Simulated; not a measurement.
# Zr2Au: a trial structure relaxed, part 3 of 3

Where does this trial cell of Zr2Au go when cell and atoms are let free?

DFT PBE, scalar-relativistic, plane waves, PAW. The steps go on from the part before.

### 4 Relaxation on the finer mesh

The end of the coarse run is made exact in the group found at a tolerance of 0.06 Å and reduced to its primitive cell.

input.yaml

```yaml
crystal:
  lattice:
    - [5.8682105271, 0.0, 0.0]
    - [0.0, 5.8682105271, 0.0]
    - [0.0, 0.0, 5.8682105271]
  atoms:
    - { symbol: Zr, position: [0.25, 0.25, 0.25] }
    - { symbol: Zr, position: [0.25, 0.75, 0.75] }
    - { symbol: Zr, position: [0.75, 0.75, 0.25] }
    - { symbol: Zr, position: [0.75, 0.25, 0.75] }
    - { symbol: Au, position: [0.0, 0.0, 0.0] }
    - { symbol: Au, position: [0.5, 0.5, 0.5] }
basis:
  ecutwfc: 420
kpoints:
  mp_grid: { grid: [6, 6, 6] }
hamiltonian:
  xc: pbe
scf:
  occupations: { method: gaussian, width: 0.1 }
output:
  forces: true
  stress: true
  eigenvalues: true
relax:
  adjacent_minimum: "off"
  f_tol: 0.01
  max_steps: 80
  cell: { stress_tol: 0.05 }
```

Run with:

```
> dft run input.yaml --threads 1 --pin off --max-ram 2048MiB --backend cpu --events-out ev --progress --plain --runs-dir out
```

The program printed:

```text
Warning: RAYON_NUM_THREADS=1 ignored (pool sized by the plan → 1); use --threads N
Engine: dft, aarch64-unknown-linux-gnu
Pseudopotentials: kind: paw
Pseudopotential: Zr, paw, valence charge 12, recommended cutoff 420 eV (normal), Zr.paw
Pseudopotential: Au, paw, valence charge 19, recommended cutoff 420 eV (normal), Au.paw
Functional definition: PBE
  parameter kappa = 0.804
  parameter beta = 0.06672455060314922
  exchange = pbe_x(kappa = kappa, mu = beta*pi^2/3)
  correlation = pbe_c(beta = beta)
Crystal: 6 atoms, lattice volume = 202.077 Å³
Basis set: ecut = 420 eV, 3911 PW (Γ), exchange–correlation on 80×80×80 points (8 copies of the dense FFT grid, shifted against one another)
Bands: 52, of which v1, the nominal top of the filled ones, is band 43 counted from 1 (42 counted from 0)
Symmetry: 48 space group operations
Space group: Pn-3m (ITA 224), of the structure as read, at distance tolerance 5.9e-5 Å
k-points: 20 of 216
Non-local potential: Zr, projectors of the file, l = 0: 3, l = 1: 2, l = 2: 2, l = 3: 2
Non-local potential: Au, projectors of the file, l = 0: 3, l = 1: 2, l = 2: 2, l = 3: 1
PAW form: soft (Blöchl's): semilocal exchange-correlation on the pseudo side does not see the compensation charge
PAW one-centre angular grid: Zr, 590 points (default); XC on 64 Gauss nodes
PAW one-centre angular grid: Au, 590 points (default); XC on 64 Gauss nodes
Initial density: superposition of atomic densities (neutral atoms: chi_scale 0, normalization atom), corrected by the library's trained network
Initial wavefunctions: pseudopotential atomic-orbital guess
Functional: x = pbe(κ = 0.804, μ = 0.2195149727645171), c = pbe(β = 0.06672455060314922)
SCF iter   1: F=—  HF=-43026.521369 eV  |F-HF|=—  |Δ(HF+E_count)|=         —  Δρ=5.08e-3  dr2=4.96e-2  ethr=1.77e-3  ⟨swp⟩=5.8  Hψ=3342  notcnv=0
preconditioner: auto → Kerker (q_TF=auto, 2.366 Å⁻¹)  [metal: Δε(μ)=0.009 eV  Ē_g=4.711 eV  σ=0.100 eV  W_gap=0.05  n_scr=32 (ndim 8)  ℏωp=16.1 eV  f_vac=0.000  D(μ)=10.46/eV (n_scr^D=92)]
SCF iter   2: F=—  HF=-43026.529583 eV  |F-HF|=—  |Δ(HF+E_count)|=   8.21e-3  Δρ=3.49e-3  dr2=2.66e-2  ethr=5.77e-5  ⟨swp⟩=1.9  Hψ=1537  notcnv=0  defer=2
SCF iter   3: F=—  HF=-43026.529613 eV  |F-HF|=—  |Δ(HF+E_count)|=   2.99e-5  Δρ=1.17e-3  dr2=3.35e-3  ethr=3.09e-5  ⟨swp⟩=1.8  Hψ=1044  notcnv=0  defer=2
SCF iter   4: F=—  HF=-43026.530314 eV  |F-HF|=—  |Δ(HF+E_count)|=   7.01e-4  Δρ=2.86e-4  dr2=1.20e-4  ethr=3.90e-6  ⟨swp⟩=2.1  Hψ=1307  notcnv=0  defer=2
SCF iter   5: F=—  HF=-43026.530393 eV  |F-HF|=—  |Δ(HF+E_count)|=   7.88e-5  Δρ=6.71e-5  dr2=9.96e-6  ethr=1.39e-7  ⟨swp⟩=2.2  Hψ=1479  notcnv=0  defer=2
SCF iter   6: F=—  HF=-43026.530429 eV  |F-HF|=—  |Δ(HF+E_count)|=   3.63e-5  Δρ=1.94e-5  dr2=5.92e-7  ethr=1.16e-8  ⟨swp⟩=2.1  Hψ=1506  notcnv=0  defer=2
SCF iter   7: F=-43026.530429 eV  HF=-43026.530429 eV  |F-HF|=1.96e-8  |Δ(HF+E_count)|=   3.15e-7  Δρ=4.44e-6  dr2=3.29e-8  ethr=1.16e-10  ⟨swp⟩=10.2  Hψ=4491  notcnv=0
SCF 1 converged in 7 iterations: F = -43026.530429 eV  dr2 = 3.29e-8
relax step   1: F+E_penalty+E_count = -43026.53042924 eV  Δ(F+E_penalty+E_count) = +0.000e0 eV  max|allowed force component| = 5.782e-19 eV/Å  Δτ_max = 0.0000 Å  P = -0.222 GPa  Ω = 202.077 Å³  (7 SCF iters, dr2 threshold 1.00e-7 eV, accepted)
Crystal: 6 atoms, lattice volume = 200.647 Å³
Basis set: ecut = 420 eV, 3887 PW (Γ), exchange–correlation on 80×80×80 points (8 copies of the dense FFT grid, shifted against one another)
Initial density: handed on by an earlier stage of this run
Initial wavefunctions: those handed on with the density
iter 1 solved again at ethr=2.69e-6 eV; its pass at ethr=3.10e-3 eV (dr2=2.32e-3 eV) is discarded
SCF iter   1: F=—  HF=-43026.531240 eV  |F-HF|=—  |Δ(HF+E_count)|=         —  Δρ=8.66e-4  dr2=3.30e-3  ethr=2.69e-6  ⟨swp⟩=2.1  Hψ=4785  notcnv=0
preconditioner: auto → Kerker (q_TF=auto, 2.369 Å⁻¹)  [metal: Δε(μ)=0.012 eV  Ē_g=4.706 eV  σ=0.100 eV  W_gap=0.07  n_scr=32 (ndim 8)  ℏωp=16.2 eV  f_vac=0.000  D(μ)=10.12/eV (n_scr^D=80)]
SCF iter   2: F=—  HF=-43026.530643 eV  |F-HF|=—  |Δ(HF+E_count)|=   5.97e-4  Δρ=3.60e-4  dr2=5.57e-4  ethr=2.69e-6  ⟨swp⟩=2.0  Hψ=1289  notcnv=0
SCF iter   3: F=—  HF=-43026.530512 eV  |F-HF|=—  |Δ(HF+E_count)|=   1.31e-4  Δρ=9.60e-5  dr2=2.98e-5  ethr=6.47e-7  ⟨swp⟩=2.0  Hψ=1416  notcnv=0
SCF iter   4: F=—  HF=-43026.530541 eV  |F-HF|=—  |Δ(HF+E_count)|=   2.89e-5  Δρ=2.29e-5  dr2=1.07e-6  ethr=3.47e-8  ⟨swp⟩=2.0  Hψ=1426  notcnv=0
iter 5 did not close the SCF: its close was put off for the readings that it lacked (scf_convergence_deferred on its scf_iter line)
SCF iter   5: F=-43026.530541 eV  HF=-43026.530541 eV  |F-HF|=3.52e-8  |Δ(HF+E_count)|=   1.29e-7  Δρ=6.35e-6  dr2=1.04e-7  ethr=1.24e-9  ⟨swp⟩=2.0  Hψ=1652  notcnv=0
SCF iter   6: F=-43026.530541 eV  HF=-43026.530541 eV  |F-HF|=5.09e-11  |Δ(HF+E_count)|=  8.73e-11  Δρ=1.04e-6  dr2=3.09e-9  ethr=1.21e-10  ⟨swp⟩=3.0  Hψ=3775  notcnv=0
SCF 2 converged in 6 iterations: F = -43026.530541 eV  dr2 = 3.09e-9
relax step   2: F+E_penalty+E_count = -43026.53054069 eV  Δ(F+E_penalty+E_count) = -1.115e-4 eV  max|allowed force component| = 3.354e-17 eV/Å  Δτ_max = 0.0000 Å  P = +0.251 GPa  Ω = 200.647 Å³  energy of the carried Pulay correction = +2.273e-4 eV  (6 SCF iters, dr2 threshold 1.23e-7 eV, rejected (line search))
Crystal: 6 atoms, lattice volume = 201.404 Å³
iter 1 solved again at ethr=7.56e-7 eV; its pass at ethr=3.10e-3 eV (dr2=6.51e-4 eV) is discarded
SCF iter   1: F=—  HF=-43026.531188 eV  |F-HF|=—  |Δ(HF+E_count)|=         —  Δρ=4.58e-4  dr2=9.32e-4  ethr=7.56e-7  ⟨swp⟩=2.1  Hψ=4759  notcnv=0
preconditioner: auto → Kerker (q_TF=auto, 2.368 Å⁻¹)  [metal: Δε(μ)=0.031 eV  Ē_g=4.734 eV  σ=0.100 eV  W_gap=0.17  n_scr=32 (ndim 8)  ℏωp=16.1 eV  f_vac=0.000  D(μ)=10.20/eV (n_scr^D=80)]
SCF iter   2: F=—  HF=-43026.531021 eV  |F-HF|=—  |Δ(HF+E_count)|=   1.68e-4  Δρ=1.91e-4  dr2=1.58e-4  ethr=7.56e-7  ⟨swp⟩=2.0  Hψ=1289  notcnv=0
SCF iter   3: F=—  HF=-43026.530983 eV  |F-HF|=—  |Δ(HF+E_count)|=   3.78e-5  Δρ=5.08e-5  dr2=8.40e-6  ethr=1.83e-7  ⟨swp⟩=2.0  Hψ=1416  notcnv=0
SCF iter   4: F=—  HF=-43026.531013 eV  |F-HF|=—  |Δ(HF+E_count)|=   2.95e-5  Δρ=1.23e-5  dr2=3.05e-7  ethr=9.77e-9  ⟨swp⟩=2.0  Hψ=1427  notcnv=0
SCF iter   5: F=—  HF=-43026.531007 eV  |F-HF|=—  |Δ(HF+E_count)|=   5.23e-6  Δρ=3.44e-6  dr2=3.01e-8  ethr=3.55e-10  ⟨swp⟩=2.0  Hψ=1768  notcnv=0
SCF iter   6: F=—  HF=-43026.531007 eV  |F-HF|=—  |Δ(HF+E_count)|=  2.47e-10  Δρ=5.70e-7  dr2=1.00e-9  ethr=3.50e-11  ⟨swp⟩=2.0  Hψ=1538  notcnv=0
SCF iter   7: F=—  HF=-43026.531007 eV  |F-HF|=—  |Δ(HF+E_count)|=  1.02e-10  Δρ=1.76e-7  dr2=8.54e-11  ethr=1.17e-12  ⟨swp⟩=2.0  Hψ=1914  notcnv=0
SCF iter   8: F=-43026.531007 eV  HF=-43026.531007 eV  |F-HF|=1.46e-11  |Δ(HF+E_count)|=  1.46e-11  Δρ=4.73e-8  dr2=7.77e-12  ethr=1.00e-12  ⟨swp⟩=4.1  Hψ=3256  notcnv=0
SCF 3 converged in 8 iterations: F = -43026.531007 eV  dr2 = 7.77e-12
relax step   3: F+E_penalty+E_count = -43026.53100731 eV  Δ(F+E_penalty+E_count) = -5.781e-4 eV  max|allowed force component| = 2.776e-17 eV/Å  Δτ_max = 0.0000 Å  P = -0.002 GPa  Ω = 201.404 Å³  energy of the carried Pulay correction = +1.069e-4 eV  (8 SCF iters, accepted)
Initial wavefunctions: pseudopotential atomic-orbital guess (no wavefunctions were taken with the density)
iter 1 solved again at ethr=3.25e-6 eV; its pass at ethr=3.10e-3 eV (dr2=2.79e-3 eV) is discarded
SCF iter   1: F=—  HF=-43026.530858 eV  |F-HF|=—  |Δ(HF+E_count)|=         —  Δρ=7.67e-6  dr2=5.16e-8  ethr=3.25e-6  ⟨swp⟩=3.1  Hψ=5640  notcnv=0
eigensolver tolerance schedule: the retry pair's looser diagonalisation over-reported the residual by 54202.97 of it (diagonalisation noise at an unbounded share of the residual, at the tolerance the schedule requests for it); recorded, not acted on — ethr = c·dr2/N_el stays at c = 1.0e-1
preconditioner: auto → Kerker (q_TF=auto, 2.368 Å⁻¹)  [metal: Δε(μ)=0.005 eV  Ē_g=4.712 eV  σ=0.100 eV  W_gap=0.03  n_scr=32 (ndim 8)  ℏωp=16.1 eV  f_vac=0.000  D(μ)=10.19/eV (n_scr^D=80)]
SCF iter   2: F=—  HF=-43026.530891 eV  |F-HF|=—  |Δ(HF+E_count)|=   3.32e-5  Δρ=3.93e-6  dr2=1.16e-8  ethr=5.99e-11  ⟨swp⟩=4.0  Hψ=3055  notcnv=0
SCF iter   3: F=—  HF=-43026.530891 eV  |F-HF|=—  |Δ(HF+E_count)|=  5.82e-10  Δρ=2.63e-6  dr2=5.08e-9  ethr=1.35e-11  ⟨swp⟩=1.0  Hψ=1040  notcnv=0
iter 4 did not close the SCF: its close was put off for the readings that it lacked (scf_convergence_deferred on its scf_iter line)
SCF iter   4: F=-43026.530891 eV  HF=-43026.530891 eV  |F-HF|=2.18e-11  |Δ(HF+E_count)|=  1.46e-11  Δρ=1.84e-7  dr2=4.16e-11  ethr=5.91e-12  ⟨swp⟩=2.0  Hψ=1807  notcnv=0
iter 5 did not close the SCF: its close was put off for the readings that it lacked (scf_convergence_deferred on its scf_iter line)
SCF iter   5: F=-43026.530891 eV  HF=-43026.530891 eV  |F-HF|=1.46e-11  |Δ(HF+E_count)|=  1.46e-11  Δρ=5.92e-8  dr2=8.41e-12  ethr=1.00e-12  ⟨swp⟩=1.0  Hψ=1040  notcnv=0
iter 6 did not close the SCF: its close was put off for the readings that it lacked (scf_convergence_deferred on its scf_iter line)
SCF iter   6: F=-43026.530891 eV  HF=-43026.530891 eV  |F-HF|=2.18e-11  |Δ(HF+E_count)|=  7.28e-12  Δρ=4.87e-8  dr2=4.11e-12  ethr=1.00e-12  ⟨swp⟩=1.0  Hψ=1040  notcnv=0
iter 7 did not close the SCF: its close was put off for the readings that it lacked (scf_convergence_deferred on its scf_iter line)
SCF iter   7: F=-43026.530891 eV  HF=-43026.530891 eV  |F-HF|=1.46e-11  |Δ(HF+E_count)|=  7.28e-12  Δρ=2.35e-8  dr2=8.61e-13  ethr=1.00e-12  ⟨swp⟩=1.0  Hψ=1040  notcnv=0
SCF iter   8: F=-43026.530891 eV  HF=-43026.530891 eV  |F-HF|=1.46e-11  |Δ(HF+E_count)|=  1.46e-11  Δρ=1.08e-8  dr2=1.58e-13  ethr=1.00e-12  ⟨swp⟩=2.3  Hψ=2278  notcnv=0
SCF 4 converged in 8 iterations: F = -43026.530891 eV  dr2 = 1.58e-13
relax step   4: F+E_penalty+E_count = -43026.53089136 eV  Δ(F+E_penalty+E_count) = +1.160e-4 eV  max|allowed force component| = 2.776e-17 eV/Å  Δτ_max = 0.0000 Å  P = -0.001 GPa  Ω = 201.404 Å³  stress off target by 1.37e-3 GPa  SCF on the basis re-selected at this cell (its energy is not comparable with the rows above)  (8 SCF iters)
basis re-selected at this cell: Δ(F+E_penalty+E_count) = +1.160e-4 eV, ΔP = +0.000 GPa vs the last step (what re-selecting the basis moved, of the pressure what is left beyond the Pulay correction that the steps carried, after the strain that the cell walked since its last selection, with what the two solves' SCF thresholds leave and, on support functions, any second-order correction that the steps lacked; it is no measure of the basis error at this ecutwfc). This SCF's stress stands 1.37e-3 GPa from its target on what of the cell is left free (relax.cell.stress_tol is 5.00e-2 GPa) and its largest allowed force component is 2.78e-17 eV/Å (relax.f_tol is 1.00e-2 eV/Å): within both
SCF converged after 8 iterations
Free energy (F): -43026.530891 eV
Harris-Foulkes:  -43026.530891 eV  (|F-HF|=1.46e-11)
Internal energy: -43026.479948 eV  (E = F + TS)
E sigma→0 (E₀):  -43026.505420 eV
Entropy (-TS):   -0.050943 eV (-8.491 meV/atom)
Fermi energy:    8.917468 eV
--- Per-component energies (eV) ---
  E_band       = -1576.735088
  E_kinetic    = 2525.486372
  E_local      = -10425.808873  (includes V_loc(G=0)·N_el)
  E_nonlocal   = 459.123960
  E_hartree    = 4104.067520
  E_xc         = -1094.187395
  E_vxc        = -1302.591285  (∫ρ·V_xc dr)
  E_paw        = -31225.729906  (= ΣΔE_a)
  E_vpaw       = -1041.083161  (= ΣTr[D̂ρ^β])
  E_aug_tail   = 0.002866  (compensation charges beyond the density's cutoff)
  E_ewald      = -7369.434493
  E_smearing   = -0.050943  (= −TS)
  E_closure    = 0.000000  (closes the sum)
  Σ components = -43026.530891   (vs F -43026.530891, Δ=0.00e0)
--- Forces (eV/Å), atoms counted from 1 ---
  atom   1  Zr    -0.00000000     0.00000000     0.00000000
  atom   2  Zr     0.00000000     0.00000000    -0.00000000
  atom   3  Zr    -0.00000000     0.00000000     0.00000000
  atom   4  Zr     0.00000000    -0.00000000     0.00000000
  atom   5  Au     0.00000000     0.00000000     0.00000000
  atom   6  Au    -0.00000000    -0.00000000    -0.00000000
  max |Σ_I F_I| component: 4.63e-18 eV/Å
--- Stress (GPa, compression-positive) ---
       -0.001370      -0.000000       0.000000
       -0.000000      -0.001370      -0.000000
        0.000000      -0.000000      -0.001370
  P = ⅓ Tr σ = -0.0014 GPa (-0.014 kbar)
--- Band table (eV; the first three rows and the last of 20) ---
  k-point 0: bands = ["-98.0333", "-98.0333", "-49.4542", "-49.4542", "-49.4542", "-49.4523", "-49.4523", "-49.4523", "-41.0440", "-41.0328", "-41.0328", "-41.0328", "-19.1109", "-19.0559", "-19.0559", "-19.0386", "-19.0386", "-19.0386", "-19.0193", "-19.0193", "-19.0193", "-19.0065", "-19.0065", "-19.0065", "2.7107", "2.7107", "2.7107", "2.7215", "3.0023", "3.0023", "3.4501", "3.4501", "3.6946", "3.6946", "3.6946", "5.9526", "6.9566", "7.1226", "7.1226", "7.1226", "8.8091", "8.8091", "9.3371", "9.3371", "9.3371", "10.4030", "10.4030", "10.5210", "10.5210", "10.5210", "10.9714", "10.9714"]
  k-point 1: bands = ["-98.0333", "-98.0333", "-49.4542", "-49.4542", "-49.4541", "-49.4524", "-49.4523", "-49.4523", "-41.0432", "-41.0335", "-41.0328", "-41.0328", "-19.1061", "-19.0535", "-19.0527", "-19.0434", "-19.0385", "-19.0385", "-19.0217", "-19.0187", "-19.0187", "-19.0099", "-19.0072", "-19.0072", "2.7400", "2.7400", "2.7406", "2.8065", "3.0298", "3.0327", "3.4173", "3.4312", "3.6357", "3.6357", "3.6818", "5.5429", "7.0756", "7.3126", "7.3126", "7.4456", "8.7833", "8.8564", "9.2399", "9.3875", "9.3875", "9.8973", "10.0378", "10.2835", "10.2835", "10.5653", "10.7897", "10.8210"]
  k-point 2: bands = ["-98.0333", "-98.0333", "-49.4542", "-49.4542", "-49.4538", "-49.4528", "-49.4523", "-49.4523", "-41.0412", "-41.0356", "-41.0328", "-41.0328", "-19.0929", "-19.0568", "-19.0468", "-19.0438", "-19.0385", "-19.0385", "-19.0284", "-19.0191", "-19.0172", "-19.0172", "-19.0088", "-19.0088", "2.8091", "2.8091", "2.8196", "2.9298", "3.1066", "3.1522", "3.3300", "3.3759", "3.5121", "3.5121", "3.7539", "4.8255", "7.3869", "7.8217", "7.8217", "7.8328", "8.7425", "8.9728", "9.0004", "9.4181", "9.4181", "9.4906", "9.5948", "9.7394", "9.7394", "10.2576", "10.4155", "10.4155"]
  k-point 19: bands = ["-98.0333", "-98.0333", "-49.4542", "-49.4542", "-49.4542", "-49.4523", "-49.4523", "-49.4523", "-41.0404", "-41.0340", "-41.0340", "-41.0340", "-19.1137", "-19.0535", "-19.0535", "-19.0535", "-19.0344", "-19.0344", "-19.0344", "-19.0111", "-19.0111", "-19.0062", "-19.0062", "-19.0062", "2.7696", "2.7696", "2.7696", "3.0195", "3.0195", "3.4217", "3.5396", "3.5396", "3.6142", "3.6142", "3.6142", "5.5093", "6.9788", "6.9788", "6.9788", "8.6916", "8.6916", "8.6916", "8.7036", "8.7036", "8.7036", "9.3915", "9.3915", "9.3915", "10.5492", "10.5492", "10.5492", "10.6553"]
--- Relaxed structure (3 steps of the walk, 2 accepted, 1 SCFs on fresh bases) ---
  F+E_penalty+E_count = -43026.53089136 eV   max|allowed force component| = 2.776e-17 eV/Å   (the final SCF, on the basis selected at the relaxed cell)
  cell:  # Å, volume = 201.4036 Å³
    - [5.86168450588266, -1.2839532962581572e-34, 1.2839532962581572e-34]
    - [-3.851859888774472e-34, 5.86168450588266, 0.0]
    - [0.0, 0.0, 5.86168450588266]
  atoms:
    - { symbol: Zr, position: [0.24999999999999997, 0.24999999999999997, 0.24999999999999997] }
    - { symbol: Zr, position: [0.24999999999999997, 0.7499999999999999, 0.7499999999999999] }
    - { symbol: Zr, position: [0.7499999999999999, 0.7499999999999999, 0.24999999999999997] }
    - { symbol: Zr, position: [0.7499999999999999, 0.24999999999999997, 0.7499999999999999] }
    - { symbol: Au, position: [3.646634950354162e-36, 4.558293687983227e-36, -4.40485295573272e-49] }
    - { symbol: Au, position: [0.49999999999999994, 0.49999999999999994, 0.49999999999999994] }
```

Run time: 54 s. Hardware: 1 thread of Arm Neoverse V1, shared host; peak memory 0.5 GiB.

Relaxation path:

| step | energy from step 1 (eV/cell) | largest force component (eV/Å) | pressure (GPa) | volume (Å³) |
| --- | --- | --- | --- | --- |
| 1 | 0.0000 | 0.0000 | -0.22 | 202.08 |
| 2 | -0.0001 | 0.0000 | 0.25 | 200.65 |
| 3 | -0.0006 | 0.0000 | 0.00 | 201.40 |
| 4 | -0.0005 | 0.0000 | 0.00 | 201.40 |

Step 1 is the start. Step 4 repeats the geometry before it on a plane-wave basis chosen anew for that cell, so its energy need not be comparable with the rows above. Step 2 was tried and not accepted.

|  | before | after | change |
| --- | --- | --- | --- |
| a (Å) | 5.868 | 5.862 | -0.1 % |
| b (Å) | 5.868 | 5.862 | -0.1 % |
| c (Å) | 5.868 | 5.862 | -0.1 % |
| volume (Å³/atom) | 33.68 | 33.57 | -0.3 % |
| shortest distance (Å) | 2.541 | 2.538 | -0.1 % |
| space group (0.01 Å) | Pn-3m | Pn-3m | same |

Forces and stress were held to the start's 48 operations: a distortion of lower symmetry was not tested.

### 5 What came out

This closing draws on all 3 parts. Changes of volume or cell count from the first structure of part 1.

| quantity | value |
| --- | --- |
| symmetry at the end (tolerance 0.05 Å) | space group Pn-3m (No. 224) |
| conventional cell | a = 5.862 Å, b = 5.862 Å, c = 5.862 Å, α = 90.00°, β = 90.00°, γ = 90.00° |
| volume | 33.57 Å³/atom |
| energy over the elements | +1.25 eV/atom |
| gap on the mesh | none (metal) |

In words: The space group Pn-3m (No. 224) is kept, and the volume per atom grows by 88.4 % from the first guess. With a positive formation energy it can't be a ground state. No finished test with a distortion of lower symmetry is shown, so the end may be a saddle point. The runs treat Au without spin-orbit coupling.
